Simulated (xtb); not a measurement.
# GFN2-xTB run of C3H9NSi (SMILES NC/C=C/[SiH3])

Aim: a geometry optimisation of C3H9NSi. 

The results are computed with xtb 6.7.1.

1 further run of the same task is left out (set aside as unsound or not needed).

## (1) The molecule

C3H9NSi has 14 atoms, charge 0, and is taken as a singlet. SMILES: `NC/C=C/[SiH3]`. All atoms were displaced at random from a relaxed shape. The run starts from this shape.

Bond lengths: N1–C2 1.504 Å, C2–C3 1.357 Å, C3–C4 1.357 Å, C4–Si5 1.942 Å, N1–H6 1.013 Å, N1–H7 0.979 Å, C2–H8 1.156 Å, C2–H9 1.187 Å, C3–H10 1.186 Å, C4–H11 1.073 Å, Si5–H12 1.375 Å, Si5–H13 1.361 Å, Si5–H14 1.522 Å. Some angles: N1–C2–C3 122.4°, C2–C3–C4 129.7°, C3–C4–Si5 121.9°, N1–C2–H8 104.1°, N1–C2–H9 110.3°, C3–C2–H8 109.0°, C3–C2–H9 106.8°, C2–N1–H6 98.8°, C2–N1–H7 114.1°, C2–C3–H10 109.6°.

## (2) A geometry optimisation at GFN2-xTB

File .CHRG:

```
0
```

File .UHF:

```
0
```

File xcontrol:

```
$opt
   engine=inertial
$end
```

File struc.xyz:

```xyz
14

N     -1.20140     2.19626     1.00996
C     -1.26858     0.94670     0.17486
C     -0.15614     0.29519    -0.24863
C      0.14801    -1.02654    -0.19486
Si     1.90825    -1.69573    -0.66928
H     -0.64724     1.83907     1.77930
H     -2.07443     2.59174     1.20893
H     -1.89490     1.25762    -0.74551
H     -1.96061     0.13738     0.69954
H      0.65815     1.08338    -0.59809
H     -0.58660    -1.73162     0.14473
H      2.81843    -0.69079    -0.90025
H      2.36739    -2.50541     0.32425
H      1.73279    -2.55589    -1.91285
```

Command:

```console
xtb struc.xyz --input xcontrol -o normal --gfn 2 | tee struc.out
```

What it wrote:

```text
* xtb version 6.7.1
[...]
          :  # basis functions                  35          :
[...]
          :  # electrons                        30          :
[...]
          :  Hamiltonian                  GFN2-xTB          :
[...]
          :  net charge                          0          :
          :  unpaired electrons                  0          :
[...]
   *** convergence criteria satisfied after 12 iterations ***
[...]
   *** GEOMETRY OPTIMIZATION CONVERGED AFTER 72 CYCLES ***
[...]
   *** convergence criteria satisfied after 3 iterations ***
[...]
         ::                     SUMMARY                     ::
         :::::::::::::::::::::::::::::::::::::::::::::::::::::
         :: total energy             -15.607666578422 Eh    ::
         :: gradient norm              0.000934224472 Eh/a0 ::
         :: HOMO-LUMO gap              3.876940687754 eV    ::
         ::.................................................::
         :: SCC energy               -15.829760185047 Eh    ::
         :: -> isotropic ES            0.022285843167 Eh    ::
         :: -> anisotropic ES          0.006262005310 Eh    ::
         :: -> anisotropic XC          0.014149574107 Eh    ::
         :: -> dispersion             -0.007961412927 Eh    ::
         :: repulsion energy           0.222093606625 Eh    ::
         :: add. restraining           0.000000000000 Eh    ::
         :: total charge              -0.000000000000 e     ::
         :::::::::::::::::::::::::::::::::::::::::::::::::::::
[...]
        15        2.0000           -0.3671461              -9.9906 (HOMO)
        16                         -0.2246712              -6.1136 (LUMO)
[...]
     #   Z          covCN         q      C6AA      α(0)
     1   7 N        2.632    -0.339    28.724     7.960
     2   6 C        3.734     0.027    20.214     6.417
     3   6 C        2.906    -0.036    28.898     8.814
     4   6 C        2.787    -0.149    31.821     9.240
     5  14 Si       3.649     0.436    99.126    19.089
     6   1 H        0.860     0.135     1.506     1.922
     7   1 H        0.860     0.134     1.512     1.926
     8   1 H        0.924     0.040     2.445     2.445
     9   1 H        0.923     0.005     2.965     2.693
    10   1 H        0.925     0.038     2.476     2.461
    11   1 H        0.925     0.018     2.758     2.597
    12   1 H        0.918    -0.104     5.719     3.740
    13   1 H        0.917    -0.103     5.685     3.729
    14   1 H        0.917    -0.102     5.647     3.717
[...]
     #   Z sym  total        # sym  WBO       # sym  WBO       # sym  WBO
 ---------------------------------------------------------------------------
     1   7 N    3.001 --     2 C    1.016     6 H    0.970     7 H    0.969
     2   6 C    3.987 --     3 C    1.018     1 N    1.016     9 H    0.965
                             8 H    0.956
     3   6 C    3.988 --     4 C    1.944     2 C    1.018    10 H    0.968
     4   6 C    3.969 --     3 C    1.944    11 H    0.973     5 Si   0.921
     5  14 Si   3.665 --     4 C    0.921    12 H    0.899    13 H    0.896
                            14 H    0.896
     6   1 H    0.982 --     1 N    0.970
     7   1 H    0.981 --     1 N    0.969
     8   1 H    0.998 --     2 C    0.956
     9   1 H    1.000 --     2 C    0.965
    10   1 H    0.999 --     3 C    0.968
    11   1 H    1.000 --     4 C    0.973
[...]
molecular dipole:
                 x           y           z       tot (Debye)
 q only:       -0.018      -0.109       0.060
   full:       -0.459      -0.153       0.352       1.521
molecular quadrupole (traceless):
[...]
          | TOTAL ENERGY              -15.607666578422 Eh   |
          | GRADIENT NORM               0.000934224472 Eh/α |
          | HOMO-LUMO GAP               3.876940687754 eV   |
           -------------------------------------------------
[...]
```

Standard error:

```text
normal termination of xtb
```

Run time: 0.55 s. Hardware: 1 thread of Intel Xeon at 2.70GHz, shared host.

The path in brief:

```tsv
step	energy from the first frame kept (eV)
0	0.0000
3	-0.6515
6	-1.0589
9	-1.0673
12	-1.0908
15	-1.1246
18	-1.1584
21	-1.1771
24	-1.1964
27	-1.2125
30	-1.2145
33	-1.2160
36	-1.2180
39	-1.2199
42	-1.2221
45	-1.2237
48	-1.2249
51	-1.2262
54	-1.2274
57	-1.2281
60	-1.2286
63	-1.2288
66	-1.2290
69	-1.2291
72	-1.2292
```

After the run. Bond lengths: N1–C2 1.457 Å, C2–C3 1.498 Å, C3–C4 1.326 Å, C4–Si5 1.877 Å, N1–H6 1.015 Å, N1–H7 1.014 Å, C2–H8 1.097 Å, C2–H9 1.104 Å, C3–H10 1.081 Å, C4–H11 1.085 Å, Si5–H12 1.463 Å, Si5–H13 1.467 Å, Si5–H14 1.466 Å. Some angles: N1–C2–C3 109.6°, C2–C3–C4 125.4°, C3–C4–Si5 124.8°, N1–C2–H8 106.9°, N1–C2–H9 113.7°, C3–C2–H8 108.9°, C3–C2–H9 109.9°, C2–N1–H6 110.2°, C2–N1–H7 110.5°, C2–C3–H10 113.8°.

## (3) Summary of results

Level: GFN2-xTB.

| quantity | value |
| --- | --- |
| total energy at the end | -15.60767 Eh |
| dipole moment | 1.52 D |
| HOMO energy | -9.99 eV |
| LUMO energy | -6.11 eV |
| HOMO–LUMO gap | 3.88 eV |
| dispersion energy | -20.90 kJ/mol |
| mean polarisability (D4 model) | 76.8 bohr³ |

**Reading.** At the final geometry: Bond lengths: N1–C2 1.457 Å, C2–C3 1.498 Å, C3–C4 1.326 Å, C4–Si5 1.877 Å, N1–H6 1.015 Å, N1–H7 1.014 Å, C2–H8 1.097 Å, C2–H9 1.104 Å, C3–H10 1.081 Å, C4–H11 1.085 Å, Si5–H12 1.463 Å, Si5–H13 1.467 Å, Si5–H14 1.466 Å. Some angles: N1–C2–C3 109.6°, C2–C3–C4 125.4°, C3–C4–Si5 124.8°, N1–C2–H8 106.9°, N1–C2–H9 113.7°, C3–C2–H8 108.9°, C3–C2–H9 109.9°, C2–N1–H6 110.2°, C2–N1–H7 110.5°, C2–C3–H10 113.8°. The optimisation took 72 steps and changed the energy by -1.229 eV. Mulliken charges run from -0.34 on N1 to +0.44 on Si5.
